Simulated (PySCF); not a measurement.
**One shape, several levels: B2O2 (SMILES O=BB=O)**

Wanted: a comparison of 5 runs (HF/STO-3G, HF/3-21G, SVWN5/3-21G, PBE/6-31+G*, B3LYP/def2-SVPD) of B2O2. 

The calculation is run with PySCF 2.14.0.

## 1. The system as given

B2O2: 4 atoms, total charge 0, spin state singlet. SMILES: `O=BB=O`. Geometry: relaxed at PBE0-D4/def2-TZVP.

Bond lengths: O1–B2 1.197 Å, B2–B3 1.640 Å, B3–O4 1.197 Å. Angles: O1–B2–B3 180.0°, B2–B3–O4 180.0°.

## 2. Energy and gradient at HF/STO-3G (run 1)

Contents of run.py:

```python
# diboron dioxide
import pyscf.grad
from pyscf import gto, scf

mol = gto.M(
    atom='''
O     -0.743090     0.459760     1.817650
B     -0.302300     0.187070     0.739120
B      0.302150    -0.186920    -0.739220
O      0.743230    -0.459920    -1.817550
''',
    max_memory=1860,
    verbose=3,
    charge=0,
    basis='sto-3g',
)

mf = scf.RHF(mol)
mf.conv_tol = 1e-10
mf.kernel()
if not mf.converged:
    mf = mf.newton().run(mf.mo_coeff, mf.mo_occ)

e_tot = mf.e_tot
print('E = %.10f Eh' % e_tot)
grad = mf.Gradients().kernel()
dip = mf.dip_moment()
pop, q = mf.mulliken_pop()
```

Started as:

```bash
$ OMP_NUM_THREADS=1 python run.py
```

What it wrote:

```text
converged SCF energy = -196.527763470391
E = -196.5277634704 Eh
--------------- RHF gradients ---------------
         x                y                z
0 O    -0.0175363712     0.0108478866     0.0429217949
1 B     0.0116238470    -0.0071912488    -0.0284616982
2 B    -0.0116416695     0.0072112737     0.0284426278
3 O     0.0175541937    -0.0108679115    -0.0429027246
----------------------------------------------
Dipole moment(X, Y, Z, Debye): -0.00047,  0.00050, -0.00032
 ** Mulliken pop  **
pop of  0 O 1s            1.99773
pop of  0 O 2s            1.86538
pop of  0 O 2px           1.44633
pop of  0 O 2py           1.43659
pop of  0 O 2pz           1.52499
pop of  1 B 1s            1.99271
pop of  1 B 2s            0.85789
pop of  1 B 2px           0.59253
pop of  1 B 2py           0.57829
pop of  1 B 2pz           0.70755
pop of  2 B 1s            1.99271
pop of  2 B 2s            0.85789
pop of  2 B 2px           0.59254
pop of  2 B 2py           0.57829
pop of  2 B 2pz           0.70755
pop of  3 O 1s            1.99773
pop of  3 O 2s            1.86538
pop of  3 O 2px           1.44634
pop of  3 O 2py           1.43660
pop of  3 O 2pz           1.52499
 ** Mulliken atomic charges  **
charge of    0O =     -0.27103
charge of    1B =      0.27103
charge of    2B =      0.27103
charge of    3O =     -0.27103
```

Run time: 0.7 s. Hardware: 1 thread of Arm Neoverse V2, shared host; peak memory 0.12 GiB.

## 3. Energy and forces at HF/3-21G (run 2)

Contents of run.py:

```python
import pyscf.grad
from pyscf import gto, scf

mol = gto.M(
    atom='O -0.743090 0.459760 1.817650; B -0.302300 0.187070 0.739120; B 0.302150 -0.186920 -0.739220; O 0.743230 -0.459920 -1.817550',
    charge=0,
    verbose=4,
    basis='3-21g',
    max_memory=1860,
)

mf = scf.RHF(mol)
mf.conv_tol = 1e-10
mf.kernel()
if not mf.converged:
    mf = mf.newton().run(mf.mo_coeff, mf.mo_occ)

e_final = mf.e_tot
print('E = %.10f Eh' % e_final)
grad = mf.Gradients().kernel()
mf.analyze()
```

Started as:

```bash
$ OMP_NUM_THREADS=1 python run.py
```

What it wrote:

```text
PySCF version 2.14.0

[INPUT] num. atoms = 4
[INPUT] num. electrons = 26
[INPUT] charge = 0
[INPUT] spin (= nelec alpha-beta = 2S) = 0
[INPUT] symmetry False subgroup None
[INPUT] Mole.unit = angstrom
[INPUT] Symbol           X                Y                Z      unit          X                Y                Z       unit  Magmom
[INPUT]  1 O     -0.743090000000   0.459760000000   1.817650000000 AA   -1.404236585903   0.868820483030   3.434860690316 Bohr   0.0
[INPUT]  2 B     -0.302300000000   0.187070000000   0.739120000000 AA   -0.571264207456   0.353511066122   1.396734373189 Bohr   0.0
[INPUT]  3 B      0.302150000000  -0.186920000000  -0.739220000000 AA    0.570980748537  -0.353227607204  -1.396923345801 Bohr   0.0
[INPUT]  4 O      0.743230000000  -0.459920000000  -1.817550000000 AA    1.404501147560  -0.869122839210  -3.434671717703 Bohr   0.0

nuclear repulsion = 66.762222962541
number of shells = 20
number of NR pGTOs = 60
number of NR cGTOs = 36
basis = 3-21g
ecp = {}

[... 51 lines left out ...]
Nuclear Repulsion Energy =              66.762222962540974
[... 3 lines left out ...]
DFT Exchange-Correlation Energy =      -24.147554169331158
[... 5 lines left out ...]
MO #4   energy= -7.65666255496931  occ= 2
[... 3 lines left out ...]
MO #8   energy= -0.654889128965729 occ= 2
[... 3 lines left out ...]
MO #12  energy= -0.539462565022045 occ= 2
[... 3 lines left out ...]
MO #16  energy= 0.208252618437901  occ= 0
[... 3 lines left out ...]
MO #20  energy= 0.518247308904239  occ= 0
[... 3 lines left out ...]
MO #24  energy= 0.656346946292085  occ= 0
[... 3 lines left out ...]
MO #28  energy= 1.32650190544109   occ= 0
[... 3 lines left out ...]
MO #32  energy= 1.96105701540717   occ= 0
[... 3 lines left out ...]
MO #36  energy= 3.5285894482788    occ= 0
[... 4 lines left out ...]
pop of  0 O 3s            0.00308
pop of  0 O 2px           1.51220
pop of  0 O 2py           1.49252
pop of  0 O 2pz           1.67122
pop of  0 O 3px           0.00003
pop of  0 O 3py           0.00001
pop of  0 O 3pz           0.00013
pop of  1 B 1s            1.99950
pop of  1 B 2s            0.76038
pop of  1 B 3s            0.00877
pop of  1 B 2px           0.56339
pop of  1 B 2py           0.53538
pop of  1 B 2pz           0.78954
pop of  1 B 3px           0.00741
pop of  1 B 3py           0.00387
pop of  1 B 3pz           0.03605
pop of  2 B 1s            1.99950
pop of  2 B 2s            0.76038
pop of  2 B 3s            0.00877
pop of  2 B 2px           0.56342
pop of  2 B 2py           0.53540
pop of  2 B 2pz           0.78950
pop of  2 B 3px           0.00742
pop of  2 B 3py           0.00387
pop of  2 B 3pz           0.03604
pop of  3 O 1s            1.99977
pop of  3 O 2s            1.61674
pop of  3 O 3s            0.00308
pop of  3 O 2px           1.51224
pop of  3 O 2py           1.49254
pop of  3 O 2pz           1.67117
pop of  3 O 3px           0.00003
pop of  3 O 3py           0.00001
pop of  3 O 3pz           0.00013
 ** Mulliken atomic charges  **
charge of    0O =     -0.29570
charge of    1B =      0.29570
charge of    2B =      0.29570
charge of    3O =     -0.29570
Dipole moment(X, Y, Z, Debye): -0.00067,  0.00072, -0.00046
```

Wall time 0.72 s (1 thread of Arm Neoverse V2, shared host); peak memory 0.12 GiB.

Run 3 isn't shown in full; the table further down has it.

## 4. Energy and forces at PBE/6-31+G(d) (spherical functions) (run 4)

Contents of job.py:

```python
import pyscf.grad
from pyscf import gto, dft

mol = gto.Mole()
mol.atom = [
    ('O', (-0.743090, 0.459760, 1.817650)),
    ('B', (-0.302300, 0.187070, 0.739120)),
    ('B', (0.302150, -0.186920, -0.739220)),
    ('O', (0.743230, -0.459920, -1.817550)),
]
mol.max_memory = 1860
mol.basis = '6-31+g*'
mol.verbose = 3
mol.spin = 0
mol.build()

mf = dft.RKS(mol, xc='pbe')
mf.conv_tol = 1e-10
mf.grids.level = 5
mf.kernel()
if not mf.converged:
    mf = mf.newton().run(mf.mo_coeff, mf.mo_occ)

e_tot = mf.e_tot
print('E = %.10f Eh' % e_tot)
grad = mf.Gradients().kernel()
mf.analyze()
```

Started as:

```bash
$ OMP_NUM_THREADS=1 python job.py
```

What it wrote:

```text
converged SCF energy = -200.008462573206
E = -200.0084625732 Eh
--------------- RKS gradients ---------------
         x                y                z
0 O     0.0139343431    -0.0086187056    -0.0340740018
1 B    -0.0136990873     0.0084743890     0.0335093674
2 B     0.0137041393    -0.0084789423    -0.0335117835
3 O    -0.0139394003     0.0086232262     0.0340763535
----------------------------------------------
**** MO energy ****
MO #1   energy= -18.8205778587674  occ= 2
MO #2   energy= -18.8204955439016  occ= 2
MO #3   energy= -6.57988410469253  occ= 2
MO #4   energy= -6.57962162627019  occ= 2
MO #5   energy= -0.94328772188454  occ= 2
MO #6   energy= -0.943077613754335 occ= 2
MO #7   energy= -0.486530798660662 occ= 2
MO #8   energy= -0.399968383113919 occ= 2
MO #9   energy= -0.387866261785246 occ= 2
MO #10  energy= -0.367829750561564 occ= 2
MO #11  energy= -0.367829744210542 occ= 2
MO #12  energy= -0.3479085888846   occ= 2
MO #13  energy= -0.347908582953999 occ= 2
MO #14  energy= -0.12183743827317  occ= 0
MO #15  energy= -0.121837428704786 occ= 0
MO #16  energy= -0.0143956725889751 occ= 0
MO #17  energy= -0.00854894253225558 occ= 0
MO #18  energy= 0.0340351800013405 occ= 0
MO #19  energy= 0.0340351811265497 occ= 0
MO #20  energy= 0.0580532282350077 occ= 0
MO #21  energy= 0.0580534920621021 occ= 0
MO #22  energy= 0.0587038557922056 occ= 0
MO #23  energy= 0.0632804307549293 occ= 0
MO #24  energy= 0.0861810994262932 occ= 0
MO #25  energy= 0.0861811361875977 occ= 0
MO #26  energy= 0.12468277034573   occ= 0
MO #27  energy= 0.189733260346451  occ= 0
MO #28  energy= 0.218609536283716  occ= 0
MO #29  energy= 0.218609539424584  occ= 0
MO #30  energy= 0.242646487133032  occ= 0
MO #31  energy= 0.254360384452565  occ= 0
MO #32  energy= 0.254360387079751  occ= 0
MO #33  energy= 0.259176686156722  occ= 0
MO #34  energy= 0.30681764098785   occ= 0
MO #35  energy= 0.435625598547079  occ= 0
MO #36  energy= 0.455395343762133  occ= 0
MO #37  energy= 0.455395350783063  occ= 0
MO #38  energy= 0.545706041156509  occ= 0
MO #39  energy= 0.575414169988092  occ= 0
MO #40  energy= 0.575414176029666  occ= 0
MO #41  energy= 0.70426381234      occ= 0
MO #42  energy= 0.823557505899675  occ= 0
MO #43  energy= 0.965072458784768  occ= 0
MO #44  energy= 1.03287632339765   occ= 0
MO #45  energy= 1.0328763621056    occ= 0
MO #46  energy= 1.04796242669802   occ= 0
MO #47  energy= 1.04845820728417   occ= 0
MO #48  energy= 1.04845823697198   occ= 0
MO #49  energy= 1.13656373176302   occ= 0
MO #50  energy= 1.13656374925677   occ= 0
MO #51  energy= 1.1601902074246    occ= 0
MO #52  energy= 1.16019023957122   occ= 0
MO #53  energy= 1.18777937909434   occ= 0
MO #54  energy= 1.18838254708656   occ= 0
MO #55  energy= 1.19500186276586   occ= 0
MO #56  energy= 1.19500189071781   occ= 0
MO #57  energy= 1.51648886684265   occ= 0
MO #58  energy= 1.51648890827202   occ= 0
MO #59  energy= 1.72206370673366   occ= 0
MO #60  energy= 1.75960848479306   occ= 0
MO #61  energy= 1.75960848873775   occ= 0
MO #62  energy= 1.80045173715638   occ= 0
MO #63  energy= 1.8004517388339    occ= 0
MO #64  energy= 2.07667429410243   occ= 0
MO #65  energy= 2.09323392828616   occ= 0
MO #66  energy= 2.21383710328962   occ= 0
MO #67  energy= 2.21383716446881   occ= 0
MO #68  energy= 2.62878699558682   occ= 0
MO #69  energy= 2.6287870113727    occ= 0
MO #70  energy= 2.76756002659732   occ= 0
MO #71  energy= 3.28154124265074   occ= 0
MO #72  energy= 3.47182001829012   occ= 0
 ** Mulliken atomic charges  **
charge of    0O =     -0.27274
charge of    1B =      0.27274
charge of    2B =      0.27274
charge of    3O =     -0.27274
Dipole moment(X, Y, Z, Debye): -0.00057,  0.00061, -0.00040
```

Run time: 12 s. Hardware: 1 thread of Arm Neoverse V2, shared host; peak memory 0.72 GiB.

## 5. Energy and forces at B3LYP/def2-SVPD (run 5)

Contents of run.py:

```python
from pyscf import gto, dft

mol = gto.M(
    atom=[
    ('O', (-0.743090, 0.459760, 1.817650)),
    ('B', (-0.302300, 0.187070, 0.739120)),
    ('B', (0.302150, -0.186920, -0.739220)),
    ('O', (0.743230, -0.459920, -1.817550)),
],
    basis='def2-svpd',
    verbose=4,
    max_memory=1860,
)

ks = dft.RKS(mol, xc='b3lyp')
ks.conv_tol = 1e-10
ks.grids.level = 5
ks.kernel()
if not ks.converged:
    ks = ks.newton().run(ks.mo_coeff, ks.mo_occ)

energy = ks.e_tot
print('E(%s) = %.9f' % ('B3LYP', energy))
grad = ks.nuc_grad_method().kernel()
ks.analyze()
```

Started as:

```bash
$ OMP_NUM_THREADS=1 python run.py
```

What it wrote:

```text
PySCF version 2.14.0

[INPUT] num. atoms = 4
[INPUT] num. electrons = 26
[INPUT] charge = 0
[INPUT] spin (= nelec alpha-beta = 2S) = 0
[INPUT] symmetry False subgroup None
[INPUT] Mole.unit = angstrom
[INPUT] Symbol           X                Y                Z      unit          X                Y                Z       unit  Magmom
[INPUT]  1 O     -0.743090000000   0.459760000000   1.817650000000 AA   -1.404236585903   0.868820483030   3.434860690316 Bohr   0.0
[INPUT]  2 B     -0.302300000000   0.187070000000   0.739120000000 AA   -0.571264207456   0.353511066122   1.396734373189 Bohr   0.0
[INPUT]  3 B      0.302150000000  -0.186920000000  -0.739220000000 AA    0.570980748537  -0.353227607204  -1.396923345801 Bohr   0.0
[INPUT]  4 O      0.743230000000  -0.459920000000  -1.817550000000 AA    1.404501147560  -0.869122839210  -3.434671717703 Bohr   0.0

nuclear repulsion = 66.762222962541
number of shells = 34
number of NR pGTOs = 126
number of NR cGTOs = 86
basis = def2-svpd
ecp = {}

[... 70 lines left out ...]
Two-electron Energy =                  137.854214401761084
[... 9 lines left out ...]
MO #6   energy= -1.01938168483992  occ= 2
[... 7 lines left out ...]
MO #14  energy= -0.1006758453634   occ= 0
[... 7 lines left out ...]
MO #22  energy= 0.110004131730007  occ= 0
[... 7 lines left out ...]
MO #30  energy= 0.207148915794456  occ= 0
[... 7 lines left out ...]
MO #38  energy= 0.360556491155665  occ= 0
[... 7 lines left out ...]
MO #46  energy= 0.578123406536159  occ= 0
[... 7 lines left out ...]
MO #54  energy= 0.727775520003093  occ= 0
[... 7 lines left out ...]
MO #62  energy= 1.09793175066836   occ= 0
[... 7 lines left out ...]
MO #70  energy= 1.4805936895537    occ= 0
[... 7 lines left out ...]
MO #78  energy= 2.78963828257506   occ= 0
[... 7 lines left out ...]
MO #86  energy= 3.80061954250212   occ= 0
[... 54 lines left out ...]
pop of  2 B 3pz           0.01744
pop of  2 B 3dxy          0.00033
pop of  2 B 3dyz          0.00153
pop of  2 B 3dz^2         0.00210
pop of  2 B 3dxz          0.00172
pop of  2 B 3dx2-y2       0.00033
pop of  2 B 4dxy          0.00024
pop of  2 B 4dyz          0.00108
pop of  2 B 4dz^2         0.00105
pop of  2 B 4dxz          0.00097
pop of  2 B 4dx2-y2       0.00026
pop of  3 O 1s            1.99994
pop of  3 O 2s            1.60657
pop of  3 O 3s            0.00927
pop of  3 O 4s            0.00033
pop of  3 O 2px           1.50617
pop of  3 O 2py           1.48469
pop of  3 O 2pz           1.67946
pop of  3 O 3px           0.00137
pop of  3 O 3py           0.00139
pop of  3 O 3pz           0.00121
pop of  3 O 4px           0.00063
pop of  3 O 4py           0.00059
pop of  3 O 4pz           0.00097
pop of  3 O 3dxy          0.00057
pop of  3 O 3dyz          0.00287
pop of  3 O 3dz^2         0.00694
pop of  3 O 3dxz          0.00488
pop of  3 O 3dx2-y2       0.00042
pop of  3 O 4dxy          0.00004
pop of  3 O 4dyz          0.00018
pop of  3 O 4dz^2         0.00041
pop of  3 O 4dxz          0.00029
pop of  3 O 4dx2-y2       0.00003
 ** Mulliken atomic charges  **
charge of    0O =     -0.30920
charge of    1B =      0.30920
charge of    2B =      0.30920
charge of    3O =     -0.30920
Dipole moment(X, Y, Z, Debye): -0.00064,  0.00069, -0.00045
```

Run time: 14 s. Hardware: 1 thread of Arm Neoverse V2, shared host; peak memory 0.85 GiB.

## 6. All runs side by side

```csv
run,level,integration grid,energy (Eh),dipole moment (D),HOMO energy (eV),LUMO energy (eV),wall time
1,HF/STO-3G,–,-196.527763,0.00,-11.57,6.69,0.7 s
2,HF/3-21G,–,-198.084092,0.00,-14.68,1.65,0.72 s
3,SVWN5/3-21G,5,-197.533239,0.00,-9.59,-2.93,2.7 s
4,PBE/6-31+G* (spherical functions),5,-200.008463,0.00,-9.47,-3.32,12 s
5,B3LYP/def2-SVPD,5,-200.104154,0.00,-10.80,-2.74,14 s
```

## 7. Outcome

| quantity | value |
| --- | --- |
| run 5: total energy | -200.10415 Eh |
| run 5: dipole moment | 0.00 D |
| run 5: HOMO energy | -10.80 eV |
| run 5: LUMO energy | -2.74 eV |
| run 5: HOMO–LUMO gap | 8.06 eV |
| run 5: largest force on an atom | 0.344 eV/Å |

The HOMO–LUMO gap runs from 6.15 eV (PBE/6-31+G*) to 18.26 eV (HF/STO-3G). The two ends differ in method and basis. Totals of different functionals can't be ranked against each other. In run 1 the basis is minimal, so the values are rough. All runs together took 30 s, the longest 14 s.
